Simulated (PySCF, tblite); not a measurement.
**C₈H₁₀BN: geometry, infrared bands and NMR shifts**

Wanted: the infrared bands and NMR shifts of C₈H₁₀BN (`BN1C[C@@H](C#C)[C@H](C#C)C1`), by calculation.

Computed with tblite 0.8.0 and PySCF 2.14.0, with density-fitted response routines of our own, on a single molecule in the gas phase. Atoms are numbered from 0 throughout.

### 1 Starting geometry

20 atoms, charge 0, multiplicity 1; geometry from: force field or distance geometry start.

Bonds of the start (Å): B0–N1 1.52, N1–C2 1.43, C2–C3 1.53, C3–C4 1.44, C4–C5 1.21, C3–C6 1.53, C6–C7 1.48, C7–C8 1.21, C6–C9 1.52, C9–N1 1.45, B0–H10 1.18, B0–H11 1.20, C2–H12 1.11, C2–H13 1.12, C3–H14 1.12, C5–H15 1.06, C6–H16 1.09, C8–H17 1.07, C9–H18 1.10, C9–H19 1.12.

### 2 Optimising the geometry with GFN2-xTB

The job: settings as JSON, then the geometry in Å.

```
{"job": {"kind": "relax", "xc": "GFN2-xTB", "basis": "xTB"}, "charge": 0, "multiplicity": 1}
B      2.961600    -0.167200    -0.146100
N      1.478800     0.074900    -0.399700
C      0.856100     0.885800     0.601900
C     -0.630700     0.602400     0.414800
C     -1.394100     1.738000    -0.041200
C     -2.026600     2.689900    -0.433400
C     -0.686200    -0.547400    -0.597500
C     -1.729300    -1.516300    -0.197500
C     -2.583700    -2.304200     0.136800
C      0.694500    -1.140100    -0.369700
H      3.697200     0.157700    -1.005900
H      3.362200    -0.030500     0.974100
H      1.082400     1.967400     0.457900
H      1.083500     0.557100     1.645200
H     -1.049300     0.187400     1.369800
H     -2.580100     3.545000    -0.742000
H     -0.863100    -0.207400    -1.612900
H     -3.333700    -3.004400     0.446600
H      0.972300    -1.865700    -1.151400
H      0.682900    -1.612000     0.647200
```

Command:

```
> OMP_NUM_THREADS=1 python probes_run.py task.json out
```

This one command runs all jobs of the session in turn.

Standard output:

```text
step      E/eV     max force
  0    -713.61771    3.060
  1    -713.86118    2.679
  2    -713.80748    5.179
  3    -714.04981    0.802
  4    -714.09913    0.719
  5    -714.12993    3.124
  6    -714.17445    1.050
  7    -714.20477    0.548
  8    -714.24424    0.562
  9    -714.30839    1.014
 10    -714.38007    1.256
 11    -714.47056    1.192
 12    -714.61814    1.247
 13    -714.83496    1.282
 14    -714.98388    1.257
 15    -715.06255    0.851
 16    -715.12053    0.738
 17    -715.16985    0.893
 18    -715.21477    0.484
 19    -715.24231    0.527
 20    -715.25622    0.422
 21    -715.26786    0.258
 22    -715.27691    0.193
 23    -715.28265    0.246
 24    -715.28831    0.241
 25    -715.29215    0.181
 26    -715.29591    0.147
 27    -715.29925    0.152
 28    -715.30181    0.131
 29    -715.30363    0.139
 30    -715.30560    0.131
 31    -715.30811    0.132
 32    -715.31042    0.128
 33    -715.31177    0.072
 34    -715.31251    0.061
 35    -715.31311    0.063
 36    -715.31368    0.068
 37    -715.31420    0.055
 38    -715.31469    0.060
 39    -715.31530    0.074
 40    -715.31624    0.101
 41    -715.31759    0.113
 42    -715.31921    0.103
 43    -715.32091    0.119
 44    -715.32283    0.152
 45    -715.32521    0.175
 46    -715.32814    0.153
 47    -715.33107    0.108
 48    -715.33333    0.099
 49    -715.33488    0.114
 50    -715.33629    0.095
 51    -715.33788    0.081
 52    -715.33951    0.091
 53    -715.34086    0.085
 54    -715.34208    0.078
 55    -715.34307    0.093
 56    -715.34389    0.064
 57    -715.34461    0.061
 58    -715.34545    0.064
 59    -715.34644    0.065
 60    -715.34768    0.068
 61    -715.34869    0.059
 62    -715.34924    0.040
 63    -715.34950    0.030
 64    -715.34970    0.030
 65    -715.34996    0.036
 66    -715.35023    0.045
 67    -715.35042    0.023
 68    -715.35052    0.020
 69    -715.35062    0.021
 70    -715.35075    0.023
 71    -715.35089    0.029
 72    -715.35105    0.035
 73    -715.35122    0.031
 74    -715.35144    0.032
 75    -715.35170    0.035
 76    -715.35195    0.033
 77    -715.35217    0.040
 78    -715.35242    0.052
 79    -715.35274    0.060
 80    -715.35310    0.051
 81    -715.35340    0.032
 82    -715.35358    0.023
 83    -715.35368    0.020
 84    -715.35375    0.027
 85    -715.35381    0.017
 86    -715.35385    0.013
 87    -715.35388    0.012
 88    -715.35390    0.009
```

Step by step: (not every step is listed) (the energy doesn't fall at every step)

```csv
step,energy from step 0 (eV),largest force (eV/Å)
0,0.0000,3.0601
1,-0.2435,2.6787
2,-0.1898,5.1786
3,-0.4321,0.8021
4,-0.4814,0.7186
5,-0.5122,3.1237
6,-0.5567,1.0500
7,-0.5871,0.5479
8,-0.6265,0.5622
15,-1.4448,0.8513
22,-1.6592,0.1926
29,-1.6859,0.1386
36,-1.6960,0.0681
43,-1.7032,0.1192
50,-1.7186,0.0954
57,-1.7269,0.0613
64,-1.7320,0.0302
71,-1.7332,0.0287
78,-1.7347,0.0519
83,-1.7360,0.0202
84,-1.7360,0.0269
85,-1.7361,0.0174
86,-1.7361,0.0133
87,-1.7362,0.0116
88,-1.7362,0.0089
```

Distances of close pairs at the start and the end, largest changes first:

```
  bond  before (Å)  after (Å)  change (Å)
 B0–N1       1.524      1.376      -0.148
 C6–C7       1.479      1.444      -0.034
C3–H14       1.122      1.095      -0.027
B0–H11       1.198      1.172      -0.026
 C2–C3       1.525      1.549      +0.024
C8–H17       1.072      1.049      -0.023
C2–H12       1.114      1.092      -0.023
C9–H19       1.121      1.100      -0.022
```

The next job starts from the end point, and lists it.

### 3 Infrared spectrum with GFN2-xTB

The job: settings as JSON, then the geometry in Å.

```
{"job": {"kind": "ir", "xc": "GFN2-xTB", "basis": "xTB"}, "charge": 0, "multiplicity": 1}
B      2.892074     0.074241    -0.343999
N      1.591430    -0.090725     0.072469
C      0.817289     0.864002     0.846858
C     -0.675898     0.565678     0.559956
C     -1.386830     1.719480     0.055048
C     -1.963400     2.670578    -0.386644
C     -0.636046    -0.593077    -0.469883
C     -1.737444    -1.515146    -0.318207
C     -2.642517    -2.280715    -0.153157
C      0.735616    -1.226303    -0.187754
H      3.402232    -0.779579    -0.962842
H      3.451841     1.065868    -0.068325
H      1.085269     1.882695     0.560759
H      1.025721     0.744968     1.917369
H     -1.175770     0.220147     1.471304
H     -2.477038     3.505835    -0.758682
H     -0.645624    -0.178691    -1.484341
H     -3.441576    -2.949014    -0.030878
H      1.110008    -1.817771    -1.021660
H      0.665517    -1.871794     0.699571
```

Standard output:

```text
mode    cm-1     km/mol
  1     -12.6      0.88
  2      84.0      1.35
  3     108.6      0.29
  4     147.8      0.13
  5     174.9      0.45
  6     225.3      0.12
  7     325.2      1.94
  8     342.7      2.87
  9     398.8      0.05
 10     420.9      0.93
 11     462.4      1.79
 12     480.1      0.79
 13     491.3      1.16
 14     529.6      2.82
 15     598.6      4.35
 16     652.8      1.30
 17     662.8     21.45
 18     670.5     36.24
 19     675.3     14.98
 20     843.8      1.46
 21     850.1    118.25
 22     886.7     17.66
 23     897.5      1.97
 24     955.1      1.07
 25    1023.2      1.88
 26    1025.7      0.34
 27    1066.7      5.62
 28    1081.6      0.32
 29    1083.6      1.38
 30    1140.5      2.80
 31    1160.5      3.71
 32    1180.6     13.36
 33    1200.4     38.03
 34    1213.2     15.24
 35    1243.6      6.37
 36    1263.1      0.38
 37    1295.0      2.53
 38    1307.0      0.30
 39    1321.8      3.97
 40    1477.3      2.03
 41    1481.2      9.85
 42    1491.7    134.50
 43    2289.8     12.72
 44    2293.1     17.76
 45    2610.6    186.45
 46    2639.7    190.41
 47    2880.7     42.99
 48    2898.9     41.02
 49    2925.9      1.00
 50    2933.9     75.85
 51    2985.3     25.62
 52    3015.1     33.63
 53    3398.4      5.48
 54    3399.3      5.01
```

Which atoms move in the most intense modes:

| cm⁻¹ | km/mol | atoms |
| --- | --- | --- |
| 850 | 118.2 | H11 36 %, H10 36 %, B0 26 % |
| 1200 | 38.0 | H10 17 %, N1 14 % |
| 1492 | 134.5 | N1 53 %, B0 32 % |
| 2611 | 186.4 | H11 49 %, H10 47 % |
| 2640 | 190.4 | H10 45 %, H11 44 %, B0 11 % |
| 2881 | 43.0 | H19 91 % |
| 2899 | 41.0 | H13 87 % |
| 2934 | 75.8 | H14 50 %, H16 39 % |

### 4 Shielding tensors: PBE0/pcSseg-1

Same as in step 3 but for these lines:

```diff
@@ -1,2 +1,2 @@
-{"job": {"kind": "ir", "xc": "GFN2-xTB", "basis": "xTB"}, "charge": 0, "multiplicity": 1}
+{"job": {"kind": "nmr", "xc": "PBE0", "basis": "pcSseg-1"}, "charge": 0, "multiplicity": 1}
 B      2.892074     0.074241    -0.343999
```

Method: GIAO PBE0/pcSseg-1 NMR shielding, non-relativistic, gas phase.

Standard output:

```text
coarse grid: 17040 points
cycle   1  E = -389.7002509753  dE =  1.538e+00  |g| = 4.757e-01  |ddm| = 4.350e+00
cycle   2  E = -389.7138585300  dE = -1.361e-02  |g| = 4.272e-01  |ddm| = 1.159e+00
cycle   3  E = -389.7547589072  dE = -4.090e-02  |g| = 1.555e-01  |ddm| = 5.236e-01
cycle   4  E = -389.7602276730  dE = -5.469e-03  |g| = 5.544e-02  |ddm| = 1.572e-01
cycle   5  E = -389.7609420888  dE = -7.144e-04  |g| = 1.445e-02  |ddm| = 4.486e-02
cycle   6  E = -389.7609888923  dE = -4.680e-05  |g| = 2.377e-03  |ddm| = 1.537e-02
cycle   7  E = -389.7609901252  dE = -1.233e-06  |g| = 7.181e-04  |ddm| = 3.312e-03
final grid: 165584 points
cycle   8  E = -389.8224342292  dE = -5.814e-05  |g| = 7.720e-03  |ddm| = 6.215e-02
cycle   9  E = -389.8224248262  dE =  9.403e-06  |g| = 1.008e-02  |ddm| = 1.854e-02
cycle  10  E = -389.8224488190  dE = -2.399e-05  |g| = 2.526e-03  |ddm| = 1.061e-02
cycle  11  E = -389.8224502568  dE = -1.438e-06  |g| = 6.619e-04  |ddm| = 2.099e-03
cycle  12  E = -389.8224503545  dE = -9.770e-08  |g| = 2.046e-04  |ddm| = 6.067e-04
cycle  13  E = -389.8224503636  dE = -9.058e-09  |g| = 5.637e-05  |ddm| = 1.976e-04
cycle  14  E = -389.8224503642  dE = -6.354e-10  |g| = 1.642e-05  |ddm| = 6.736e-05
converged SCF energy = -389.8224503642

GIAO shielding tensors (ppm)
atom      isotropic    diamagn.    paramagn.     s11        s22        s33       span
  0 B       65.488     195.225    -129.737     32.451     47.160    116.854     84.403
  1 N      103.053     324.879    -221.826    -19.112    138.990    189.281    208.392
  2 C      124.054     243.904    -119.850     83.252    127.601    161.310     78.058
  3 C      146.572     246.155     -99.582    119.554    151.601    168.563     49.009
  4 C       95.757     257.981    -162.224     -8.051     -2.622    297.945    305.997
  5 C      109.376     257.671    -148.295     41.864     41.988    244.277    202.413
  6 C      144.283     243.671     -99.388    123.020    150.620    159.208     36.188
  7 C       98.357     257.675    -159.317     -4.319      1.954    297.438    301.758
  8 C      108.904     257.128    -148.224     37.078     41.529    248.106    211.029
  9 C      121.055     244.949    -123.894     83.554    121.665    157.946     74.392
 10 H       26.958      29.941      -2.984     24.348     26.424     30.101      5.753
 11 H       27.055      29.932      -2.877     24.476     26.472     30.216      5.740
 12 H       27.886      29.612      -1.725     23.267     28.412     31.981      8.714
 13 H       27.502      28.697      -1.195     22.872     27.088     32.548      9.677
 14 H       28.639      28.191       0.448     26.291     26.845     32.781      6.489
 15 H       29.992      34.058      -4.066     24.831     24.979     40.167     15.336
 16 H       28.764      27.757       1.008     26.315     27.396     32.581      6.266
 17 H       30.063      33.766      -3.702     24.784     24.979     40.427     15.643
 18 H       27.778      29.551      -1.774     23.726     27.250     32.357      8.631
 19 H       28.171      28.975      -0.804     23.598     28.183     32.733      9.135
```

It took 2 min on 1 thread of Intel Xeon at 2.50GHz, shared host; peak memory 0.9 GiB.

The references, computed at this level on geometries of the same kind, shield at (ppm): ¹H TMS 31.72, ¹³C TMS 186.9, ¹⁵N NH3 267.7, ¹¹B BF3·OEt2 100.1. Their shielding less the atom's gives the shift. The references are single molecules in the gas phase, so shifts against H2O, NH3, PH3, H3PO4 or CFCl3 are not on the usual liquid scales and can be off by tens of ppm. Atoms listed in one row are averaged.

| atoms | environment | σ (ppm) | δ (ppm) | δ scaled to CDCl3 |
| --- | --- | --- | --- | --- |
| C4, C7 | alkyne carbon | 97.1 | 89.9 | 85.8 |
| C5, C8 | terminal alkyne carbon | 109.1 | 77.8 | 74.0 |
| C2, C9 | sp3 CH2 bonded to N | 122.6 | 64.4 | 60.9 |
| C3, C6 | propargylic sp3 CH | 145.4 | 41.5 | 38.6 |
| H10, H11 | hydrogen on a boron bonded to N | 27.01 | 4.71 | – |
| H13, H18 | hydrogen on an sp3 CH2 bonded to N | 27.64 | 4.08 | 3.95 |
| H12, H19 | hydrogen on an sp3 CH2 bonded to N | 28.03 | 3.69 | 3.58 |
| H14, H16 | hydrogen on a propargylic sp3 CH | 28.70 | 3.02 | 2.95 |
| H15, H17 | hydrogen on a terminal alkyne carbon | 30.03 | 1.69 | 1.70 |
| B0 | boron bonded to N, 2 H | 65.5 | 34.6 | – |
| N1 | nitrogen bonded to 2 C, B, in a 5-membered ring | 103.1 | 164.7 | – |

The scaled column applies a straight-line fit of computed shieldings to shifts measured in CDCl3 (root-mean-square error 0.16 ppm for H, 1.9 ppm for C).

Charges from the same density, by scheme (e):

| atoms | Mulliken | IAO | Hirshfeld | ESP fit |
| --- | --- | --- | --- | --- |
| B0 | 0.14 | -0.05 | 0.08 | 0.06 |
| N1 | -0.66 | -0.20 | -0.09 | 0.01 |
| C2, C9 | 0.16 | -0.14 | -0.01 | -0.27 |
| C3, C6 | -0.29 | -0.13 | -0.01 | 0.21 |
| C4, C7 | 0.35 | -0.03 | -0.04 | -0.14 |
| C5, C8 | -0.40 | -0.25 | -0.12 | -0.39 |

Mayer bond orders: B0–N1 1.35, N1–C2 0.92, C2–C3 0.99, C3–C4 0.99, C4–C5 2.50, C3–C6 0.96, C6–C7 0.99, C7–C8 2.50, C6–C9 1.00, C9–N1 0.93.

Ring of atoms N1, C2, C3, C6, C9: NICS(0) -5.9, NICS(1) -3.4, NICS(1)zz -3.0 ppm (means of both faces).

### 5 Summary of results

```
                                                               quantity                             value
                              strongest single infrared mode (GFN2-xTB)             2640 cm⁻¹, 190 km/mol
                                           zero-point energy (GFN2-xTB)                     97.5 kcal/mol
¹³C shifts against TMS (PBE0/pcSseg-1, means over atoms taken as alike)        89.9, 77.8, 64.4, 41.5 ppm
 ¹H shifts against TMS (PBE0/pcSseg-1, means over atoms taken as alike)  4.71, 4.08, 3.69, 3.02, 1.69 ppm
                            ¹¹B shifts against BF3·OEt2 (PBE0/pcSseg-1)                          34.6 ppm
                                 ¹⁵N shifts against NH3 (PBE0/pcSseg-1)                         164.7 ppm
```

The optimisation took 88 steps and gained 1.736 eV; among the close pairs (by a distance rule), B0–N1 changed most, from 1.524 to 1.376 Å. The lowest mode is slightly imaginary (13i cm⁻¹), a soft motion within the noise of the Hessian, so the minimum is not strictly shown. The strongest single mode, at 2640 cm⁻¹, moves mainly H10 and H11. Unscaled tight-binding wavenumbers are off by several per cent, some by more. Its intensities can rank the bands wrongly. At PBE0/pcSseg-1: The largest span, 304 ppm, is at C4, C7, where the paramagnetic term is -161 ppm.
